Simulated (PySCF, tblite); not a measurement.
# C6H5Si+: diradical character, part 3 of 4

tblite 0.8.0 and PySCF 2.14.0. Atoms count from 0. The steps go on from the part before.

## (12) Diradical character (C6H5Si+ (triplet)): CASSCF and SC-NEVPT2/STO-3G (4,4), geometry of multiplicity 1

What the job is given:

```
{"job": {"kind": "cas", "basis": "STO-3G", "active": "natural", "max": 4, "thr": 0.006, "orbitals": "average", "x2c": false, "conv": 0.001}, "charge": 1, "high_spin_multiplicity": 3}
Si    -1.982921     0.732639    -0.233239
C     -1.677119    -1.029079     0.185375
C     -0.335318    -1.107777     0.243541
C      0.450709     0.172459    -0.030846
C      1.850557     0.110973     0.024078
C      3.063749     0.021734     0.080442
C     -0.281528     1.300552    -0.314000
H     -3.253828     1.458208    -0.439131
H     -2.355743    -1.864951     0.359040
H      0.221685    -2.021784     0.472312
H      4.140043    -0.046530     0.127277
H      0.162210     2.272384    -0.527102
```

Level: CASSCF and SC-NEVPT2/STO-3G spin states, gas phase.

Standard output:

```text
start orbitals: natural orbitals of the high-spin HF determinant (converged)
active space: 4 electrons in 4 orbitals, 25 closed; orbitals optimised for multiplicities 3 1
macro   0  E = -512.5884368638  dE =  0.000e+00  |g| = 1.796e-01
macro   1  E = -512.6017354259  dE = -1.330e-02  |g| = 6.971e-02
macro   2  E = -512.6071081216  dE = -5.373e-03  |g| = 7.618e-02
macro   3  E = -512.6095770469  dE = -2.469e-03  |g| = 3.658e-02
macro   4  E = -512.6114048067  dE = -1.828e-03  |g| = 2.311e-02
macro   5  E = -512.6124659757  dE = -1.061e-03  |g| = 2.939e-02
macro   6  E = -512.6126680929  dE = -2.021e-04  |g| = 1.328e-02
macro   7  E = -512.6127299955  dE = -6.190e-05  |g| = 3.643e-03
macro   8  E = -512.6127383359  dE = -8.340e-06  |g| = 2.265e-03
macro   9  E = -512.6127411702  dE = -2.834e-06  |g| = 1.095e-03
macro  10  E = -512.6127414678  dE = -2.976e-07  |g| = 5.854e-04
CASSCF converged, mean energy = -512.6127414678
2S+1 = 3  root 0  E(CAS) = -512.57055994  E(NEVPT2) = -512.92439150  occupations 1.918 1.013 0.986 0.083
2S+1 = 3  root 1  E(CAS) = -512.44145759  E(NEVPT2) = -512.79357385  occupations 1.714 1.150 0.892 0.244
2S+1 = 1  root 0  E(CAS) = -512.65492299  E(NEVPT2) = -513.02149326  occupations 1.934 1.829 0.174 0.063
2S+1 = 1  root 1  E(CAS) = -512.41596733  E(NEVPT2) = -512.77859232  occupations 1.771 1.223 0.802 0.203
2S+1 = 1  root 2  E(CAS) = -512.37921119  E(NEVPT2) = -512.86405171  occupations 1.896 1.720 0.337 0.046
D(spin-spin) = -0.2584 cm-1, E/D = 0.013
D(spin-orbit) = 0.0000 cm-1, D(total) = -0.2584 cm-1, E/D = 0.013
```

It took 4.4 s on 1 thread of Intel Xeon at 2.50GHz, shared host; peak memory 0.58 GiB.

J and the spin gap of this run are not to be taken as properties: the basis is very small.

## (13) Diradical character (C₆H₅Si+ (triplet)): CASSCF and SC-NEVPT2/def2-SVP (2,2), geometry of multiplicity 3

What the job is given:

```
{"job": {"kind": "cas", "basis": "def2-SVP", "active": "magnetic"}, "charge": 1, "high_spin_multiplicity": 3}
Si    -2.047583     0.741076    -0.238379
C     -1.698030    -0.976091     0.168810
C     -0.303391    -1.118952     0.245591
C      0.479868     0.045693     0.000961
C      1.872700     0.061309     0.038647
C      3.095405     0.083168     0.069289
C     -0.294102     1.239004    -0.297298
H     -3.278508     1.518886    -0.456941
H     -2.370621    -1.818766     0.342518
H      0.177051    -2.072744     0.480903
H      4.174481     0.102182     0.096085
H      0.195226     2.194065    -0.502440
```

With the program's defaults for keys left out, this is: CASSCF and SC-NEVPT2/def2-SVP spin states, gas phase.

Standard output:

```text
start orbitals: natural orbitals of the high-spin HF determinant (converged)
active space: 2 electrons in 2 orbitals, 26 closed; orbitals optimised for multiplicities 3 1
macro   0  E = -518.3777347388  dE =  0.000e+00  |g| = 1.646e-01
macro   1  E = -518.3838987364  dE = -6.164e-03  |g| = 5.805e-02
macro   2  E = -518.3857213686  dE = -1.823e-03  |g| = 3.024e-02
macro   3  E = -518.3861761344  dE = -4.548e-04  |g| = 1.889e-02
macro   4  E = -518.3864774052  dE = -3.013e-04  |g| = 1.080e-02
macro   5  E = -518.3865596225  dE = -8.222e-05  |g| = 8.657e-03
macro   6  E = -518.3865945125  dE = -3.489e-05  |g| = 5.263e-03
macro   7  E = -518.3866017113  dE = -7.199e-06  |g| = 2.951e-03
macro   8  E = -518.3866039884  dE = -2.277e-06  |g| = 1.617e-03
macro   9  E = -518.3866047727  dE = -7.843e-07  |g| = 7.960e-04
macro  10  E = -518.3866050560  dE = -2.833e-07  |g| = 4.366e-04
macro  11  E = -518.3866051183  dE = -6.223e-08  |g| = 2.286e-04
CASSCF converged, mean energy = -518.3866051183
2S+1 = 3  root 0  E(CAS) = -518.37323483  E(NEVPT2) = -519.18922640  occupations 1.000 1.000
2S+1 = 1  root 0  E(CAS) = -518.39997541  E(NEVPT2) = -519.22791916  occupations 1.785 0.215
2S+1 = 1  root 1  E(CAS) = -518.25109892  E(NEVPT2) = -519.18763340  occupations 1.678 0.322
2S+1 = 1  root 2  E(CAS) = -518.16669335  E(NEVPT2) = -519.10808146  occupations 1.935 0.065
D(spin-spin) = -0.1417 cm-1, E/D = 0.081
D(spin-orbit) = 0.0000 cm-1, D(total) = -0.1417 cm-1, E/D = 0.081
```

Run time: 22 s. Hardware: 1 thread of Intel Xeon at 2.50GHz, shared host; peak memory 0.58 GiB.

Key values:

| quantity | value |
| --- | --- |
| J (CASSCF) | -2934 cm⁻¹ |
| J (NEVPT2) | -4246 cm⁻¹ |
| low less high spin (NEVPT2) | -24.3 kcal/mol |
| diradical index y0 | 0.21 |
| zero-field D | -0.142 cm⁻¹ |

## (14) Diradical character (C6H5Si+ (triplet)): CASSCF and SC-NEVPT2/def2-SVP (6,6), geometry of multiplicity 3

The job, as its differences from that of step 13:

```diff
@@ -1,2 +1,2 @@
-{"job": {"kind": "cas", "basis": "def2-SVP", "active": "magnetic"}, "charge": 1, "high_spin_multiplicity": 3}
+{"job": {"kind": "cas", "basis": "def2-SVP", "active": "natural", "max": 8}, "charge": 1, "high_spin_multiplicity": 3}
 Si    -2.047583     0.741076    -0.238379
```

Method: CASSCF and SC-NEVPT2/def2-SVP spin states, gas phase.

Standard output:

```text
start orbitals: natural orbitals of the high-spin HF determinant (converged)
active space: 6 electrons in 6 orbitals, 24 closed; orbitals optimised for multiplicities 3 1
macro   0  E = -518.4421348275  dE =  0.000e+00  |g| = 1.623e-01
macro   1  E = -518.4523215789  dE = -1.019e-02  |g| = 6.041e-02
macro   2  E = -518.4554559589  dE = -3.134e-03  |g| = 3.945e-02
macro   3  E = -518.4560480541  dE = -5.921e-04  |g| = 2.236e-02
macro   4  E = -518.4568998527  dE = -8.518e-04  |g| = 2.519e-02
macro   5  E = -518.4572612967  dE = -3.614e-04  |g| = 2.654e-02
macro   6  E = -518.4575180377  dE = -2.567e-04  |g| = 1.180e-02
macro   7  E = -518.4575689749  dE = -5.094e-05  |g| = 4.776e-03
macro   8  E = -518.4575761165  dE = -7.142e-06  |g| = 2.402e-03
macro   9  E = -518.4575774795  dE = -1.363e-06  |g| = 9.190e-04
macro  10  E = -518.4575778493  dE = -3.697e-07  |g| = 3.461e-04
macro  11  E = -518.4575779093  dE = -6.002e-08  |g| = 2.333e-04
CASSCF converged, mean energy = -518.4575779093
2S+1 = 3  root 0  E(CAS) = -518.44234774  E(NEVPT2) = -519.17861135  occupations 1.939 1.935 1.002 0.997 0.065 0.062
2S+1 = 3  root 1  E(CAS) = -518.30394776  E(NEVPT2) = -519.09938816  occupations 1.984 1.942 0.999 0.988 0.060 0.027
2S+1 = 1  root 0  E(CAS) = -518.47280807  E(NEVPT2) = -519.21882506  occupations 1.943 1.935 1.771 0.229 0.065 0.056
2S+1 = 1  root 1  E(CAS) = -518.31431617  E(NEVPT2) = -519.16429615  occupations 1.957 1.933 1.417 0.581 0.067 0.046
2S+1 = 1  root 2  E(CAS) = -518.30149898  E(NEVPT2) = -519.09694864  occupations 1.985 1.944 0.999 0.987 0.060 0.025
D(spin-spin) = -0.1512 cm-1, E/D = 0.063
D(spin-orbit) = -0.0000 cm-1, D(total) = -0.1512 cm-1, E/D = 0.063
```

Wall time 14 s (1 thread of Intel Xeon at 2.50GHz, shared host); peak memory 0.58 GiB.

In short:

| quantity | value |
| --- | --- |
| J (CASSCF) | -3343 cm⁻¹ |
| J (NEVPT2) | -4413 cm⁻¹ |
| low less high spin (NEVPT2) | -25.2 kcal/mol |
| diradical index y0 | 0.23 |
| zero-field D | -0.151 cm⁻¹ |

## (15) Diradical character (C₆H₅Si+ (triplet)): CASSCF and SC-NEVPT2/def2-SVP (4,4), geometry of multiplicity 3

The job, as its differences from that of step 14:

```diff
@@ -1,2 +1,2 @@
-{"job": {"kind": "cas", "basis": "def2-SVP", "active": "natural", "max": 8}, "charge": 1, "high_spin_multiplicity": 3}
+{"job": {"kind": "cas", "basis": "def2-SVP", "active": "natural", "max": 4, "thr": 0.006, "orbitals": "high"}, "charge": 1, "high_spin_multiplicity": 3}
 Si    -2.047583     0.741076    -0.238379
```

Level: CASSCF and SC-NEVPT2/def2-SVP spin states, gas phase.

Standard output:

```text
start orbitals: natural orbitals of the high-spin HF determinant (converged)
active space: 4 electrons in 4 orbitals, 25 closed; orbitals optimised for multiplicities 3
macro   0  E = -518.4015838521  dE =  0.000e+00  |g| = 5.274e-02
macro   1  E = -518.4043006908  dE = -2.717e-03  |g| = 3.163e-02
macro   2  E = -518.4055719134  dE = -1.271e-03  |g| = 2.251e-02
macro   3  E = -518.4057825931  dE = -2.107e-04  |g| = 9.317e-03
macro   4  E = -518.4058269926  dE = -4.440e-05  |g| = 4.091e-03
macro   5  E = -518.4058392242  dE = -1.223e-05  |g| = 2.403e-03
macro   6  E = -518.4058408811  dE = -1.657e-06  |g| = 1.445e-03
macro   7  E = -518.4058416233  dE = -7.421e-07  |g| = 4.966e-04
macro   8  E = -518.4058417660  dE = -1.427e-07  |g| = 2.741e-04
macro   9  E = -518.4058417994  dE = -3.345e-08  |g| = 1.531e-04
CASSCF converged, mean energy = -518.4058417994
2S+1 = 3  root 0  E(CAS) = -518.40584180  E(NEVPT2) = -519.20012011  occupations 1.938 1.001 0.998 0.063
2S+1 = 3  root 1  E(CAS) = -518.26083162  E(NEVPT2) = -519.08819090  occupations 1.726 1.091 0.982 0.201
2S+1 = 1  root 0  E(CAS) = -518.40260267  E(NEVPT2) = -519.22663458  occupations 1.945 1.721 0.277 0.057
2S+1 = 1  root 1  E(CAS) = -518.32574304  E(NEVPT2) = -519.19944702  occupations 1.937 1.649 0.363 0.051
2S+1 = 1  root 2  E(CAS) = -518.26859236  E(NEVPT2) = -519.09867279  occupations 1.716 1.511 0.618 0.156
D(spin-spin) = 0.0758 cm-1, E/D = 0.287
D(spin-orbit) = 0.0000 cm-1, D(total) = 0.0758 cm-1, E/D = 0.287
```

It took 10 s on 1 thread of Intel Xeon at 2.50GHz, shared host; peak memory 0.58 GiB.

J and the spin gap of this run are not to be taken as properties: the orbitals were optimised for multiplicity 3 alone, so the other state lies too high.

## (16) Diradical character (C₆H₅Si+ (triplet)): HF/def2-SVP, geometry of multiplicity 3

The job, as its differences from that of step 15:

```diff
@@ -1,2 +1,2 @@
-{"job": {"kind": "cas", "basis": "def2-SVP", "active": "natural", "max": 4, "thr": 0.006, "orbitals": "high"}, "charge": 1, "high_spin_multiplicity": 3}
+{"job": {"kind": "bs", "xc": "HF", "basis": "def2-SVP", "rks": true, "grid": 1}, "charge": 1, "high_spin_multiplicity": 3}
 Si    -2.047583     0.741076    -0.238379
```

Level: HF/def2-SVP high-spin, broken-symmetry and restricted single points, gas phase.

Standard output:

```text
high-spin state, multiplicity 3
final grid: 106040 points
cycle   1  E = -518.2466609739  dE =  1.886e+00  |g| = 4.013e-01  |ddm| = 2.704e+00
cycle   2  E = -518.3648999260  dE = -1.182e-01  |g| = 1.795e-01  |ddm| = 7.306e-01
cycle   3  E = -518.3834116165  dE = -1.851e-02  |g| = 8.196e-02  |ddm| = 3.047e-01
cycle   4  E = -518.3888306798  dE = -5.419e-03  |g| = 3.094e-02  |ddm| = 1.407e-01
cycle   5  E = -518.3901192980  dE = -1.289e-03  |g| = 1.860e-02  |ddm| = 4.703e-02
cycle   6  E = -518.3912189848  dE = -1.100e-03  |g| = 1.503e-02  |ddm| = 4.415e-02
cycle   7  E = -518.3927706769  dE = -1.552e-03  |g| = 1.165e-02  |ddm| = 7.787e-02
cycle   8  E = -518.3937817514  dE = -1.011e-03  |g| = 9.270e-03  |ddm| = 6.785e-02
cycle   9  E = -518.3945860546  dE = -8.043e-04  |g| = 6.664e-03  |ddm| = 7.366e-02
cycle  10  E = -518.3949877754  dE = -4.017e-04  |g| = 4.548e-03  |ddm| = 6.350e-02
cycle  11  E = -518.3950997935  dE = -1.120e-04  |g| = 3.572e-03  |ddm| = 2.205e-02
cycle  12  E = -518.3952106377  dE = -1.108e-04  |g| = 2.431e-03  |ddm| = 2.989e-02
cycle  13  E = -518.3952565470  dE = -4.591e-05  |g| = 1.459e-03  |ddm| = 1.773e-02
cycle  14  E = -518.3952742438  dE = -1.770e-05  |g| = 8.106e-04  |ddm| = 1.405e-02
cycle  15  E = -518.3952768777  dE = -2.634e-06  |g| = 4.956e-04  |ddm| = 5.052e-03
cycle  16  E = -518.3952775951  dE = -7.173e-07  |g| = 2.632e-04  |ddm| = 2.298e-03
cycle  17  E = -518.3952779248  dE = -3.297e-07  |g| = 1.272e-04  |ddm| = 1.530e-03
cycle  18  E = -518.3952779983  dE = -7.350e-08  |g| = 8.472e-05  |ddm| = 5.942e-04
cycle  19  E = -518.3952780266  dE = -2.836e-08  |g| = 5.612e-05  |ddm| = 3.652e-04
cycle  20  E = -518.3952780374  dE = -1.075e-08  |g| = 4.165e-05  |ddm| = 2.096e-04
cycle  21  E = -518.3952780478  dE = -1.039e-08  |g| = 2.825e-05  |ddm| = 2.374e-04
cycle  22  E = -518.3952780537  dE = -5.917e-09  |g| = 1.926e-05  |ddm| = 2.065e-04
converged SCF energy = -518.3952780537

broken-symmetry state, M_S = 0, start: spins of the second site flipped
final grid: 49856 points
cycle   1  E = -518.3907529265  dE = -3.234e-02  |g| = 7.360e-02  |ddm| = 2.835e-01
cycle   2  E = -518.4038645531  dE = -1.311e-02  |g| = 5.016e-02  |ddm| = 1.542e-01
cycle   3  E = -518.4125463345  dE = -8.682e-03  |g| = 3.125e-02  |ddm| = 1.603e-01
cycle   4  E = -518.4154014092  dE = -2.855e-03  |g| = 1.853e-02  |ddm| = 1.035e-01
cycle   5  E = -518.4165076870  dE = -1.106e-03  |g| = 1.325e-02  |ddm| = 5.651e-02
cycle   6  E = -518.4172253408  dE = -7.177e-04  |g| = 9.848e-03  |ddm| = 4.652e-02
cycle   7  E = -518.4179414139  dE = -7.161e-04  |g| = 7.028e-03  |ddm| = 6.681e-02
cycle   8  E = -518.4182309609  dE = -2.895e-04  |g| = 5.240e-03  |ddm| = 3.620e-02
cycle   9  E = -518.4184135206  dE = -1.826e-04  |g| = 3.832e-03  |ddm| = 3.089e-02
cycle  10  E = -518.4185490200  dE = -1.355e-04  |g| = 2.099e-03  |ddm| = 3.696e-02
cycle  11  E = -518.4185780333  dE = -2.901e-05  |g| = 1.144e-03  |ddm| = 1.467e-02
cycle  12  E = -518.4185862944  dE = -8.261e-06  |g| = 6.785e-04  |ddm| = 8.581e-03
cycle  13  E = -518.4185886419  dE = -2.348e-06  |g| = 4.508e-04  |ddm| = 3.052e-03
cycle  14  E = -518.4185899669  dE = -1.325e-06  |g| = 2.959e-04  |ddm| = 2.670e-03
cycle  15  E = -518.4185904362  dE = -4.693e-07  |g| = 1.789e-04  |ddm| = 1.575e-03
cycle  16  E = -518.4185906322  dE = -1.960e-07  |g| = 9.282e-05  |ddm| = 1.130e-03
cycle  17  E = -518.4185906800  dE = -4.788e-08  |g| = 4.493e-05  |ddm| = 5.489e-04
cycle  18  E = -518.4185906889  dE = -8.864e-09  |g| = 2.319e-05  |ddm| = 2.778e-04
converged SCF energy = -518.4185906889

<S^2> high spin = 2.2265, broken symmetry = 1.2601
E(HS) - E(BS) = 5116.53 cm-1
J_noodleman = -5116.53 cm-1
J_unprojected = -2558.27 cm-1
J_yamaguchi = -5294.75 cm-1

restricted closed-shell singlet
final grid: 49856 points
cycle   1  E = -518.3660251916  dE = -2.690e-02  |g| = 2.426e-01  |ddm| = 6.571e-01
cycle   2  E = -518.3757505248  dE = -9.725e-03  |g| = 1.660e-01  |ddm| = 4.451e-01
cycle   3  E = -518.3836842474  dE = -7.934e-03  |g| = 1.697e-02  |ddm| = 1.784e-01
cycle   4  E = -518.3840364207  dE = -3.522e-04  |g| = 8.189e-03  |ddm| = 5.367e-02
cycle   5  E = -518.3840967226  dE = -6.030e-05  |g| = 4.132e-03  |ddm| = 1.813e-02
cycle   6  E = -518.3841310150  dE = -3.429e-05  |g| = 2.986e-03  |ddm| = 1.408e-02
cycle   7  E = -518.3841536002  dE = -2.259e-05  |g| = 2.006e-03  |ddm| = 1.239e-02
cycle   8  E = -518.3841709646  dE = -1.736e-05  |g| = 1.007e-03  |ddm| = 1.674e-02
cycle   9  E = -518.3841742891  dE = -3.324e-06  |g| = 4.133e-04  |ddm| = 7.842e-03
cycle  10  E = -518.3841747051  dE = -4.161e-07  |g| = 1.879e-04  |ddm| = 2.917e-03
cycle  11  E = -518.3841747710  dE = -6.585e-08  |g| = 9.687e-05  |ddm| = 7.194e-04
cycle  12  E = -518.3841747918  dE = -2.079e-08  |g| = 3.275e-05  |ddm| = 7.522e-04
cycle  13  E = -518.3841747934  dE = -1.646e-09  |g| = 1.175e-05  |ddm| = 1.445e-04
converged SCF energy = -518.3841747934
```

Run time: 11 s. Hardware: 1 thread of Intel Xeon at 2.50GHz, shared host; peak memory 0.58 GiB.

The high-spin determinant is itself spin-contaminated (⟨S²⟩ 2.23 against 2.00), which the projection doesn't allow for.

From this job:

| quantity | value |
| --- | --- |
| J (Yamaguchi) | -5295 cm⁻¹ |
| low less high spin, projected | -33.7 kcal/mol |
| closed shell less high spin (no spin gap: the broken-symmetry state lies far lower) | 7.0 kcal/mol |

## (17) Diradical character (C6H5Si+ (triplet)): TPSS/def2-SVP, geometry of multiplicity 3

The job, as its differences from that of step 16:

```diff
@@ -1,2 +1,2 @@
-{"job": {"kind": "bs", "xc": "HF", "basis": "def2-SVP", "rks": true, "grid": 1}, "charge": 1, "high_spin_multiplicity": 3}
+{"job": {"kind": "bs", "xc": "TPSS", "basis": "def2-SVP", "rks": true, "grid": 2}, "charge": 1, "high_spin_multiplicity": 3}
 Si    -2.047583     0.741076    -0.238379
```

Level: TPSS/def2-SVP high-spin, broken-symmetry and restricted single points, gas phase.

Standard output:

```text
high-spin state, multiplicity 3
final grid: 106040 points
cycle   1  E = -520.5125265806  dE = -4.585e-02  |g| = 8.484e-02  |ddm| = 8.959e-01
cycle   2  E = -520.5025074628  dE =  1.002e-02  |g| = 1.593e-01  |ddm| = 3.438e-01
cycle   3  E = -520.5184357782  dE = -1.593e-02  |g| = 5.479e-02  |ddm| = 2.202e-01
cycle   4  E = -520.5201999104  dE = -1.764e-03  |g| = 2.661e-02  |ddm| = 7.530e-02
cycle   5  E = -520.5207161212  dE = -5.162e-04  |g| = 1.435e-02  |ddm| = 4.462e-02
cycle   6  E = -520.5209281044  dE = -2.120e-04  |g| = 1.047e-02  |ddm| = 3.699e-02
cycle   7  E = -520.5209986281  dE = -7.052e-05  |g| = 5.827e-03  |ddm| = 2.036e-02
cycle   8  E = -520.5210230399  dE = -2.441e-05  |g| = 2.676e-03  |ddm| = 1.063e-02
cycle   9  E = -520.5210281637  dE = -5.124e-06  |g| = 1.038e-03  |ddm| = 4.157e-03
cycle  10  E = -520.5210291623  dE = -9.986e-07  |g| = 3.983e-04  |ddm| = 2.019e-03
cycle  11  E = -520.5210293247  dE = -1.624e-07  |g| = 3.062e-04  |ddm| = 1.239e-03
cycle  12  E = -520.5210294143  dE = -8.959e-08  |g| = 9.033e-05  |ddm| = 6.711e-04
cycle  13  E = -520.5210294217  dE = -7.403e-09  |g| = 6.550e-05  |ddm| = 2.935e-04
converged SCF energy = -520.5210294217

broken-symmetry state, M_S = 0, start: spins of the second site flipped
final grid: 106040 points
cycle   1  E = -520.5186938594  dE = -1.090e-02  |g| = 1.461e-01  |ddm| = 6.679e-01
cycle   2  E = -520.3816843504  dE =  1.370e-01  |g| = 4.404e-01  |ddm| = 8.682e-01
cycle   3  E = -520.5306382801  dE = -1.490e-01  |g| = 5.263e-02  |ddm| = 7.654e-01
cycle   4  E = -520.5309825931  dE = -3.443e-04  |g| = 4.832e-02  |ddm| = 7.790e-02
cycle   5  E = -520.5321067616  dE = -1.124e-03  |g| = 1.716e-02  |ddm| = 5.550e-02
cycle   6  E = -520.5322921687  dE = -1.854e-04  |g| = 5.828e-03  |ddm| = 3.171e-02
cycle   7  E = -520.5323172937  dE = -2.512e-05  |g| = 1.787e-03  |ddm| = 1.048e-02
cycle   8  E = -520.5323192078  dE = -1.914e-06  |g| = 1.370e-03  |ddm| = 4.168e-03
cycle   9  E = -520.5323204499  dE = -1.242e-06  |g| = 9.752e-04  |ddm| = 2.204e-03
cycle  10  E = -520.5323211664  dE = -7.165e-07  |g| = 5.101e-04  |ddm| = 1.245e-03
cycle  11  E = -520.5323216739  dE = -5.075e-07  |g| = 1.657e-04  |ddm| = 2.401e-03
cycle  12  E = -520.5323217441  dE = -7.023e-08  |g| = 1.591e-04  |ddm| = 1.062e-03
cycle  13  E = -520.5323217688  dE = -2.468e-08  |g| = 1.070e-04  |ddm| = 5.264e-04
cycle  14  E = -520.5323217744  dE = -5.533e-09  |g| = 7.085e-05  |ddm| = 1.614e-04
converged SCF energy = -520.5323217744

<S^2> high spin = 2.0097, broken symmetry = 0.3607
E(HS) - E(BS) = 2478.38 cm-1
J_noodleman = -2478.38 cm-1
J_unprojected = -1239.19 cm-1
J_yamaguchi = -1503.01 cm-1

restricted closed-shell singlet
final grid: 106040 points
cycle   1  E = -520.1334890798  dE =  3.650e-01  |g| = 9.665e-01  |ddm| = 1.779e+00
cycle   2  E = -516.9996682721  dE =  3.134e+00  |g| = 2.931e+00  |ddm| = 3.726e+00
cycle   3  E = -520.1776001905  dE = -3.178e+00  |g| = 1.054e+00  |ddm| = 2.966e+00
cycle   4  E = -520.3773652273  dE = -1.998e-01  |g| = 6.173e-01  |ddm| = 1.400e+00
cycle   5  E = -520.5172935298  dE = -1.399e-01  |g| = 2.046e-01  |ddm| = 7.515e-01
cycle   6  E = -520.5159310118  dE =  1.363e-03  |g| = 2.243e-01  |ddm| = 3.868e-01
cycle   7  E = -520.5307678976  dE = -1.484e-02  |g| = 4.343e-02  |ddm| = 2.105e-01
cycle   8  E = -520.5311260982  dE = -3.582e-04  |g| = 2.504e-02  |ddm| = 6.287e-02
cycle   9  E = -520.5312804825  dE = -1.544e-04  |g| = 1.095e-02  |ddm| = 3.160e-02
cycle  10  E = -520.5313055110  dE = -2.503e-05  |g| = 5.080e-03  |ddm| = 1.895e-02
cycle  11  E = -520.5313118801  dE = -6.369e-06  |g| = 3.098e-03  |ddm| = 1.357e-02
cycle  12  E = -520.5313161515  dE = -4.271e-06  |g| = 1.548e-04  |ddm| = 5.046e-03
cycle  13  E = -520.5313161615  dE = -9.961e-09  |g| = 1.457e-05  |ddm| = 2.729e-04
converged SCF energy = -520.5313161615
```

It took 3 min on 1 thread of Intel Xeon at 2.50GHz, shared host; peak memory 0.58 GiB.

J and the spin gap of this run are not to be taken as properties: the broken-symmetry state has ⟨S²⟩ 0.36 where antiparallel sites give about 1.0, so the electrons meant to stay apart are largely paired.

In short:

| quantity | value |
| --- | --- |
| closed shell less high spin | -6.5 kcal/mol |

(Part 3 of 4 ends here.)
